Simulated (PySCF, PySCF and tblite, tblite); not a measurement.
# C6H10F2: a path driven as ring inversion, and NMR exchange, part 2 of 2

PySCF and tblite. Atoms count from 0. Earlier steps stand in the parts before.

## 9. Kinetics and line shapes

The job: settings as JSON, then the geometry in Å.

```
{"job": {"smiles": "CC1CCC(F)(F)C1", "charge": 0, "mult": 1, "motion": "ring", "what": "5-membered ring", "atoms": [1, 2, 3, 4, 7], "ring": [1, 2, 3, 4, 7], "study": "path", "level": {"kind": "nmr", "xc": "PBE0", "basis": "pcSseg-1", "solvent": "chloroform"}, "fields": [270, 500, 600], "first": 1, "seed": 57, "kind": "path"}, "charge": 0, "multiplicity": 1}
C      2.153852    -0.151387     0.198137
C      0.749184     0.370732    -0.061618
C      0.039871    -0.330816    -1.225458
C     -1.433413     0.020547    -1.024816
C     -1.605728     0.121402     0.494093
F     -2.353311    -0.911947     0.983415
F     -2.317391     1.236608     0.835380
C     -0.207268     0.135633     1.113303
H      2.785794     0.017294    -0.670392
H      2.597702     0.357279     1.050389
H      2.132403    -1.218957     0.406168
H      0.796724     1.444048    -0.271647
H      0.182903    -1.409458    -1.141970
H      0.411075    -0.007057    -2.195836
H     -1.666814     0.993884    -1.457491
H     -2.115263    -0.719292    -1.440520
H     -0.135052     0.898033     1.886909
H     -0.024027    -0.840230     1.565177
```

Standard output:

```text
stationary points (kcal/mol above the start)
  n  kind          group   xTB      DFT    lowest mode
  0  minimum      C1       0.00     0.00      42.9
  1  saddle       C1       1.64     1.27     -59.8
  2  minimum      C1       0.21     0.71      51.4

GFN2-xTB energies: T/K, barrier G, reaction G (kcal/mol), k forward, k back (1/s)
 150.00     1.83     0.39   6.74e+09   2.46e+10
 200.00     1.93     0.41   3.22e+10   9.01e+10
 250.00     2.05     0.43   8.36e+10   2.01e+11
 298.15     2.18     0.46   1.56e+11   3.41e+11
 350.00     2.33     0.49   2.55e+11   5.17e+11
 400.00     2.49     0.52   3.65e+11   7.02e+11
 500.00     2.83     0.58   6.06e+11   1.09e+12

PBE0/pcSseg-1 + D3(BJ), IEF-PCM chloroform energies: T/K, barrier G, reaction G (kcal/mol), k forward, k back (1/s)
 150.00     1.46     0.89   2.31e+10   4.62e+11
 200.00     1.57     0.92   8.11e+10   8.14e+11
 250.00     1.69     0.94   1.75e+11   1.17e+12
 298.15     1.81     0.97   2.91e+11   1.49e+12
 350.00     1.96     1.00   4.33e+11   1.82e+12
 400.00     2.12     1.03   5.79e+11   2.11e+12
 500.00     2.46     1.09   8.78e+11   2.62e+12
```

Barriers by level (kcal/mol; entropies in cal/(mol K)). Zero-point and thermal terms come from xTB in every row. ΔG‡ leaves symmetry out; the rate counts one path; effective ΔG‡, where given, is the barrier that would give that rate by Eyring's equation alone:

| level | ΔE‡ | with zero-point | ΔH‡ | ΔS‡ | ΔG‡ (298 K) | ΔE of reaction | k at 298 K (1/s) | effective ΔG‡ |
| --- | --- | --- | --- | --- | --- | --- | --- | --- |
| GFN2-xTB | 1.64 | 1.66 | 1.17 | -3.4 | 2.18 | 0.21 | 1.6e+11 | 2.18 |
| PBE0/pcSseg-1 + D3(BJ), IEF-PCM chloroform | 1.27 | 1.29 | 0.80 | -3.4 | 1.81 | 0.71 | 2.9e+11 | 1.81 |

Sites that the driver pairs across this motion, and where their lines would merge (no couplings; faster rotations, inversion at nitrogen or exchange between molecules can average them sooner):

| nucleus | sites: shielding (ppm) | proton frequency (MHz) | spread (Hz) | coalescence (K) | lines at 298 K |
| --- | --- | --- | --- | --- | --- |
| ¹⁹F | F5: 279.3; F5 (end): 270.8 | 600 | 4806 | below 40 | – |
| ¹⁹F | F6: 277.7; F6 (end): 278.7 | 600 | 590 | below 40 | – |
| ¹³C | C3: 144.1; C3 (end): 147.5 | 600 | 508 | below 40 | – |
| ¹³C | C2: 150.5; C2 (end): 152.7 | 600 | 341 | below 40 | – |
| ¹³C | C7: 136.8; C7 (end): 138.4 | 600 | 244 | below 40 | – |
| ¹³C | C1: 149.2; C1 (end): 150.6 | 600 | 217 | below 40 | – |
| ¹H | H17: 29.92; H17 (end): 29.65 | 600 | 161 | below 40 | – |
| ¹H | H12: 30.31; H12 (end): 30.07 | 600 | 142 | below 40 | – |

Rows that set an atom against itself at the end compare its shielding in the two forms.

## 10. Shieldings, start: PBE0/STO-3G in chloroform

The job: settings as JSON, then the geometry in Å.

```
{"job": {"kind": "nmr", "xc": "PBE0", "basis": "STO-3G", "solvent": "chloroform", "pop": false}, "charge": 0, "multiplicity": 1}
C      2.153852    -0.151387     0.198137
C      0.749184     0.370732    -0.061618
C      0.039871    -0.330816    -1.225458
C     -1.433413     0.020547    -1.024816
C     -1.605728     0.121402     0.494093
F     -2.353311    -0.911947     0.983415
F     -2.317391     1.236608     0.835380
C     -0.207268     0.135633     1.113303
H      2.785794     0.017294    -0.670392
H      2.597702     0.357279     1.050389
H      2.132403    -1.218957     0.406168
H      0.796724     1.444048    -0.271647
H      0.182903    -1.409458    -1.141970
H      0.411075    -0.007057    -2.195836
H     -1.666814     0.993884    -1.457491
H     -2.115263    -0.719292    -1.440520
H     -0.135052     0.898033     1.886909
H     -0.024027    -0.840230     1.565177
```

Standard output:

```text
coarse grid: 14888 points
cycle   1  E = -428.1851374763  dE =  1.090e+00  |g| = 5.664e-01  |ddm| = 5.205e+00
cycle   2  E = -428.2005495721  dE = -1.541e-02  |g| = 5.759e-01  |ddm| = 1.443e+00
cycle   3  E = -428.2940544221  dE = -9.350e-02  |g| = 2.791e-02  |ddm| = 6.988e-01
cycle   4  E = -428.2942837243  dE = -2.293e-04  |g| = 1.076e-02  |ddm| = 5.186e-02
cycle   5  E = -428.2943195786  dE = -3.585e-05  |g| = 1.559e-03  |ddm| = 1.747e-02
cycle   6  E = -428.2943204223  dE = -8.437e-07  |g| = 2.924e-04  |ddm| = 2.672e-03
final grid: 144176 points
cycle   7  E = -428.2527899007  dE = -1.271e-05  |g| = 4.928e-03  |ddm| = 1.636e-02
cycle   8  E = -428.2527915405  dE = -1.640e-06  |g| = 4.407e-03  |ddm| = 1.228e-02
cycle   9  E = -428.2527974498  dE = -5.909e-06  |g| = 2.596e-04  |ddm| = 5.795e-03
cycle  10  E = -428.2527974698  dE = -2.002e-08  |g| = 2.312e-05  |ddm| = 3.521e-04
cycle  11  E = -428.2527974701  dE = -2.293e-10  |g| = 2.648e-06  |ddm| = 4.770e-05
converged SCF energy = -428.2527974701

GIAO shielding tensors (ppm)
atom      isotropic    diamagn.    paramagn.     s11        s22        s33       span
  0 C      214.406     243.734     -29.328    202.089    209.367    231.762     29.673
  1 C      199.265     244.712     -45.448    176.725    208.997    212.072     35.347
  2 C      202.366     246.052     -43.687    179.394    206.421    221.283     41.889
  3 C      201.350     245.554     -44.204    180.298    203.657    220.095     39.797
  4 C      138.296     252.138    -113.842    119.343    146.978    148.568     29.225
  5 F      393.579     453.735     -60.156    360.369    385.645    434.722     74.353
  6 F      393.182     453.559     -60.377    359.901    385.992    433.653     73.752
  7 C      198.596     247.174     -48.578    177.135    199.325    219.329     42.194
  8 H       32.107      29.805       2.302     26.437     29.009     40.875     14.438
  9 H       32.080      29.882       2.198     26.408     29.038     40.793     14.385
 10 H       32.433      31.110       1.324     27.229     30.396     39.675     12.446
 11 H       31.598      32.913      -1.315     26.744     29.410     38.640     11.896
 12 H       31.908      32.910      -1.002     26.807     30.004     38.912     12.105
 13 H       31.710      31.352       0.358     25.715     28.852     40.564     14.848
 14 H       31.496      30.905       0.591     26.384     28.817     39.286     12.902
 15 H       31.442      30.013       1.429     25.993     28.344     39.989     13.996
 16 H       31.397      31.676      -0.279     25.537     29.327     39.327     13.791
 17 H       31.701      32.858      -1.157     26.081     30.821     38.202     12.121
```

Run time: 9.7 s. Hardware: 1 thread of Arm Neoverse N1, shared host; peak memory 0.53 GiB.

Key values: HOMO -4.88 eV, LUMO 8.14 eV; dipole 1.49 D.

The input is unsound on purpose (minimal basis), so these values are not to be used.

## 11. Single-point energy, saddle of leg 1: PBE0/STO-3G in chloroform

The job: settings as JSON, then the geometry in Å.

```
{"job": {"kind": "sp", "xc": "PBE0", "basis": "STO-3G", "solvent": "chloroform", "pop": false}, "charge": 0, "multiplicity": 1}
C      2.051476    -0.387121     0.265128
C      0.785843     0.435203     0.056156
C      0.051899     0.071442    -1.258367
C     -1.365773    -0.364613    -0.876150
C     -1.589518     0.251709     0.498005
F     -2.552071    -0.401695     1.209906
F     -2.052841     1.532439     0.392840
C     -0.232890     0.213745     1.184910
H      2.763392    -0.196140    -0.534249
H      2.521077    -0.126846     1.210835
H      1.819714    -1.449992     0.275841
H      1.060146     1.492922     0.030131
H      0.572670    -0.723837    -1.789287
H      0.010676     0.939496    -1.915144
H     -2.121646    -0.030274    -1.584336
H     -1.439799    -1.446876    -0.768595
H     -0.167931     0.964436     1.970278
H     -0.114423    -0.773999     1.632099
```

Standard output:

```text
coarse grid: 14888 points
cycle   1  E = -428.1846309428  dE =  1.086e+00  |g| = 5.628e-01  |ddm| = 5.208e+00
cycle   2  E = -428.2019315735  dE = -1.730e-02  |g| = 5.657e-01  |ddm| = 1.431e+00
cycle   3  E = -428.2920699523  dE = -9.014e-02  |g| = 2.746e-02  |ddm| = 6.880e-01
cycle   4  E = -428.2922925902  dE = -2.226e-04  |g| = 1.056e-02  |ddm| = 5.102e-02
cycle   5  E = -428.2923270837  dE = -3.449e-05  |g| = 1.557e-03  |ddm| = 1.711e-02
cycle   6  E = -428.2923279300  dE = -8.464e-07  |g| = 2.759e-04  |ddm| = 2.673e-03
final grid: 144176 points
cycle   7  E = -428.2494249299  dE = -1.271e-05  |g| = 4.729e-03  |ddm| = 1.614e-02
cycle   8  E = -428.2494264929  dE = -1.563e-06  |g| = 4.209e-03  |ddm| = 1.176e-02
cycle   9  E = -428.2494318879  dE = -5.395e-06  |g| = 2.350e-04  |ddm| = 5.539e-03
cycle  10  E = -428.2494319043  dE = -1.636e-08  |g| = 2.800e-05  |ddm| = 3.275e-04
cycle  11  E = -428.2494319046  dE = -3.097e-10  |g| = 3.650e-06  |ddm| = 5.431e-05
converged SCF energy = -428.2494319046
```

It took 5.4 s on 1 thread of Arm Neoverse N1, shared host; peak memory 0.54 GiB.

In short: HOMO -4.88 eV, LUMO 8.13 eV; dipole 1.47 D.

The input is unsound on purpose (minimal basis), so these values are not to be used.

## 12. Shieldings, end: PBE0/STO-3G in chloroform

The job: settings as JSON, then the geometry in Å.

```
{"job": {"kind": "nmr", "xc": "PBE0", "basis": "STO-3G", "solvent": "chloroform", "pop": false}, "charge": 0, "multiplicity": 1}
C      1.669135    -0.781497     0.268629
C      0.893577     0.502953    -0.008827
C      0.114039     0.429430    -1.328499
C     -1.159428    -0.346292    -0.985605
C     -1.417429    -0.055407     0.495896
F     -1.616983    -1.212289     1.195789
F     -2.576332     0.644409     0.677226
C     -0.212472     0.720785     1.029426
H      2.384355    -0.972841    -0.527924
H      2.216241    -0.697160     1.204677
H      0.996053    -1.631309     0.343533
H      1.591776     1.343436    -0.014606
H      0.685826    -0.055113    -2.117502
H     -0.143143     1.436675    -1.658941
H     -2.015699    -0.041836    -1.585068
H     -1.017801    -1.419727    -1.108117
H     -0.490865     1.773136     1.091429
H      0.061436     0.370671     2.023204
```

Standard output:

```text
coarse grid: 14888 points
cycle   1  E = -428.1840909876  dE =  1.092e+00  |g| = 5.648e-01  |ddm| = 5.205e+00
cycle   2  E = -428.2005160182  dE = -1.643e-02  |g| = 5.715e-01  |ddm| = 1.439e+00
cycle   3  E = -428.2926614181  dE = -9.215e-02  |g| = 2.948e-02  |ddm| = 6.940e-01
cycle   4  E = -428.2929170240  dE = -2.556e-04  |g| = 1.110e-02  |ddm| = 5.412e-02
cycle   5  E = -428.2929551146  dE = -3.809e-05  |g| = 1.509e-03  |ddm| = 1.775e-02
cycle   6  E = -428.2929559216  dE = -8.070e-07  |g| = 2.894e-04  |ddm| = 2.646e-03
final grid: 144176 points
cycle   7  E = -428.2516461119  dE = -1.285e-05  |g| = 5.149e-03  |ddm| = 1.669e-02
cycle   8  E = -428.2516476530  dE = -1.541e-06  |g| = 4.686e-03  |ddm| = 1.286e-02
cycle   9  E = -428.2516542973  dE = -6.644e-06  |g| = 2.510e-04  |ddm| = 6.110e-03
cycle  10  E = -428.2516543161  dE = -1.876e-08  |g| = 2.643e-05  |ddm| = 3.463e-04
cycle  11  E = -428.2516543163  dE = -2.809e-10  |g| = 3.485e-06  |ddm| = 5.137e-05
converged SCF energy = -428.2516543163

GIAO shielding tensors (ppm)
atom      isotropic    diamagn.    paramagn.     s11        s22        s33       span
  0 C      214.165     245.026     -30.861    200.259    211.005    231.230     30.971
  1 C      199.307     243.545     -44.239    183.147    205.181    209.592     26.445
  2 C      202.671     245.112     -42.441    179.771    208.666    219.574     39.803
  3 C      201.708     246.001     -44.293    180.369    202.268    222.488     42.119
  4 C      137.806     252.224    -114.418    118.760    145.256    149.403     30.644
  5 F      391.605     454.980     -63.375    357.683    384.165    432.967     75.285
  6 F      393.769     453.457     -59.687    361.209    384.253    435.846     74.637
  7 C      198.899     246.537     -47.639    178.522    202.823    215.350     36.828
  8 H       32.241      30.615       1.626     26.492     29.016     41.216     14.724
  9 H       32.190      30.582       1.608     26.628     28.818     41.125     14.497
 10 H       32.318      32.679      -0.361     26.473     32.609     37.874     11.401
 11 H       31.562      31.096       0.466     26.251     27.863     40.571     14.320
 12 H       31.852      31.309       0.543     26.477     28.522     40.558     14.082
 13 H       31.564      31.511       0.053     26.484     28.049     40.159     13.675
 14 H       31.488      30.255       1.233     25.886     28.474     40.104     14.219
 15 H       31.474      31.721      -0.248     27.336     28.388     38.697     11.361
 16 H       31.386      31.559      -0.173     26.039     28.694     39.426     13.387
 17 H       31.606      31.702      -0.095     26.531     28.965     39.323     12.792
```

It took 9.6 s on 1 thread of Arm Neoverse N1, shared host; peak memory 0.54 GiB.

This run: HOMO -4.90 eV, LUMO 8.12 eV; dipole 1.46 D.

The input is unsound on purpose (minimal basis), so these values are not to be used.

## 13. Second level: PBE0/STO-3G + D3(BJ), IEF-PCM chloroform

The job, as its differences from that of step 9:

```diff
@@ -1,2 +1,2 @@
-{"job": {"smiles": "CC1CCC(F)(F)C1", "charge": 0, "mult": 1, "motion": "ring", "what": "5-membered ring", "atoms": [1, 2, 3, 4, 7], "ring": [1, 2, 3, 4, 7], "study": "path", "level": {"kind": "nmr", "xc": "PBE0", "basis": "pcSseg-1", "solvent": "chloroform"}, "fields": [270, 500, 600], "first": 1, "seed": 57, "kind": "path"}, "charge": 0, "multiplicity": 1}
+{"job": {"smiles": "CC1CCC(F)(F)C1", "charge": 0, "mult": 1, "motion": "ring", "what": "5-membered ring", "atoms": [1, 2, 3, 4, 7], "ring": [1, 2, 3, 4, 7], "study": "path", "level": {"kind": "nmr", "xc": "PBE0", "basis": "STO-3G", "solvent": "chloroform", "bad": "minimal basis"}, "fields": [270, 500, 600], "first": 1, "seed": 57, "kind": "pathvar"}, "charge": 0, "multiplicity": 1}
 C      2.153852    -0.151387     0.198137
```

Standard output:

```text
stationary points (kcal/mol above the start)
  n  kind          group   xTB      DFT    lowest mode
  0  minimum      C1       0.00     0.00      42.9
  1  saddle       C1       1.64     2.07     -59.8
  2  minimum      C1       0.21     0.43      51.4

GFN2-xTB energies: T/K, barrier G, reaction G (kcal/mol), k forward, k back (1/s)
 150.00     1.83     0.39   6.74e+09   2.46e+10
 200.00     1.93     0.41   3.22e+10   9.01e+10
 250.00     2.05     0.43   8.36e+10   2.01e+11
 298.15     2.18     0.46   1.56e+11   3.41e+11
 350.00     2.33     0.49   2.55e+11   5.17e+11
 400.00     2.49     0.52   3.65e+11   7.02e+11
 500.00     2.83     0.58   6.06e+11   1.09e+12

PBE0/pcSseg-1 + D3(BJ), IEF-PCM chloroform energies: T/K, barrier G, reaction G (kcal/mol), k forward, k back (1/s)
 150.00     1.46     0.89   2.31e+10   4.62e+11
 200.00     1.57     0.92   8.11e+10   8.14e+11
 250.00     1.69     0.94   1.75e+11   1.17e+12
 298.15     1.81     0.97   2.91e+11   1.49e+12
 350.00     1.96     1.00   4.33e+11   1.82e+12
 400.00     2.12     1.03   5.79e+11   2.11e+12
 500.00     2.46     1.09   8.78e+11   2.62e+12

PBE0/STO-3G + D3(BJ), IEF-PCM chloroform energies: T/K, barrier G, reaction G (kcal/mol), k forward, k back (1/s)
 150.00     2.26     0.61   1.57e+09   1.23e+10
 200.00     2.37     0.64   1.08e+10   5.37e+10
 250.00     2.49     0.66   3.49e+10   1.33e+11
 298.15     2.62     0.69   7.52e+10   2.41e+11
 350.00     2.77     0.72   1.37e+11   3.85e+11
 400.00     2.92     0.75   2.11e+11   5.42e+11
 500.00     3.26     0.81   3.92e+11   8.84e+11
```

This level is unsound on purpose: minimal basis. Its values are not to be used.

Barriers by level (kcal/mol; entropies in cal/(mol K)). Zero-point and thermal terms come from xTB in every row. ΔG‡ leaves symmetry out; the rate counts one path; effective ΔG‡, where given, is the barrier that would give that rate by Eyring's equation alone:

| level | ΔE‡ | with zero-point | ΔH‡ | ΔS‡ | ΔG‡ (298 K) | ΔE of reaction | k at 298 K (1/s) | effective ΔG‡ |
| --- | --- | --- | --- | --- | --- | --- | --- | --- |
| GFN2-xTB | 1.64 | 1.66 | 1.17 | -3.4 | 2.18 | 0.21 | 1.6e+11 | 2.18 |
| PBE0/pcSseg-1 + D3(BJ), IEF-PCM chloroform | 1.27 | 1.29 | 0.80 | -3.4 | 1.81 | 0.71 | 2.9e+11 | 1.81 |
| PBE0/STO-3G + D3(BJ), IEF-PCM chloroform | 2.07 | 2.10 | 1.60 | -3.4 | 2.62 | 0.43 | 7.5e+10 | 2.62 |

## 14. Summary of results

What follows sums up all 2 parts.

| quantity | value |
| --- | --- |
| barrier (PBE0/pcSseg-1 + D3(BJ), IEF-PCM chloroform) | ΔE‡ 1.3, ΔG‡(298 K) 1.8 kcal/mol |
| barrier (GFN2-xTB) | ΔE‡ 1.6 kcal/mol |
| rate at 298 K | 2.9e+11 s⁻¹ |
| end of the path | 0.7 kcal/mol from the start |

DFT puts the top 1.3 kcal/mol above the start (xTB: 1.6); the rate from the DFT barrier is 2.9e+11 s⁻¹ at 298 K. An error of 1.4 kcal/mol changes that rate tenfold.
